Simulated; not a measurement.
# ZrSiRu: the cost of one run

Program: an electronic-structure code. Level of theory: DFT PBE, scalar-relativistic, plane waves, PAW. These are calculated values, not measurements.

1 further run of the same task is left out (set aside as unsound or not needed).

**1. The system as given**

It takes space group P4/mmm (No. 123, tetragonal). Conventional cell: a = 3.350 Å, b = 3.350 Å, c = 5.167 Å, α = 90.00°, β = 90.00°, γ = 90.00°. Zr (site symmetry 4/mmm) is surrounded by 2 Ru at 2.58 Å. Si (site symmetry 4/mmm) is surrounded by 4 Ru at 2.37 Å. Ru (site symmetry 4/mmm) is surrounded by 4 Si at 2.37 Å and 2 Zr at 2.58 Å.

Structure file:

```cif
data_structure
_symmetry_space_group_name_H-M 'P4/mmm'
_symmetry_Int_Tables_number 123
_cell_length_a 3.3498
_cell_length_b 3.3498
_cell_length_c 5.1666
_cell_angle_alpha 90.000
_cell_angle_beta 90.000
_cell_angle_gamma 90.000
_cell_volume 57.98
loop_
_atom_site_label
_atom_site_type_symbol
_atom_site_symmetry_multiplicity
_atom_site_Wyckoff_symbol
_atom_site_fract_x
_atom_site_fract_y
_atom_site_fract_z
_atom_site_occupancy
Zr1 Zr 1 b 0.00000 0.00000 0.50000 1
Si1 Si 1 c 0.50000 0.50000 0.00000 1
Ru1 Ru 1 a 0.00000 0.00000 0.00000 1
```

The cell was relaxed beforehand at this level, from a generated guess; it is a trial structure. At a tolerance of 0.05 Å it has space group P4/mmm (No. 123); it has 19.33 Å³/atom, an uncorrected energy of +0.17 eV/atom over the elements.

**2. Static run: bands, density of states and charges**

Contents of input.yaml:

```yaml
crystal:
  lattice:
    - [3.3498230259, 0.0, 0.0]
    - [0.0, 3.3498230259, 0.0]
    - [0.0, 0.0, 5.166559947]
  atoms:
    - { symbol: Zr, position: [0.0, 0.0, 0.5] }
    - { symbol: Si, position: [0.5, 0.5, 0.0] }
    - { symbol: Ru, position: [0.0, 0.0, 0.0] }
basis:
  ecutwfc: 420
kpoints:
  mp_grid: { grid: [14, 14, 10] }
  band_path:
    path:
      - [[0.0, 0.0, 0.0], [0.0, 0.5, 0.0], [0.5, 0.5, 0.0], [0.0, 0.0, 0.0], [0.0, 0.0, 0.5], [0.0, 0.5, 0.5], [0.5, 0.5, 0.5], [0.0, 0.0, 0.5]]
      - [[0.0, 0.5, 0.0], [0.0, 0.5, 0.5]]
      - [[0.5, 0.5, 0.0], [0.5, 0.5, 0.5]]
    npoints: 14
hamiltonian:
  xc: pbe
scf:
  occupations: { method: gaussian, width: 0.1 }
  n_extra_bands: 7
output:
  forces: true
  stress: true
  eigenvalues: true
  populations: true
  dos: { projected: true, de: 0.02, nscf_kmesh: { grid: [17, 17, 12] } }
  bader: true
  write_density: true
  write_potential: true
  elf: true
  volumetric_format: npy
```

Launch:

```
$ dft run input.yaml --threads 1 --pin off --max-ram 2560MiB --backend cpu --events-out ev --progress --plain --runs-dir out
```

What time and memory should one allow on 1 thread of Arm Neoverse V1, shared host?

About 56 s, with a peak of 0.55 GiB.
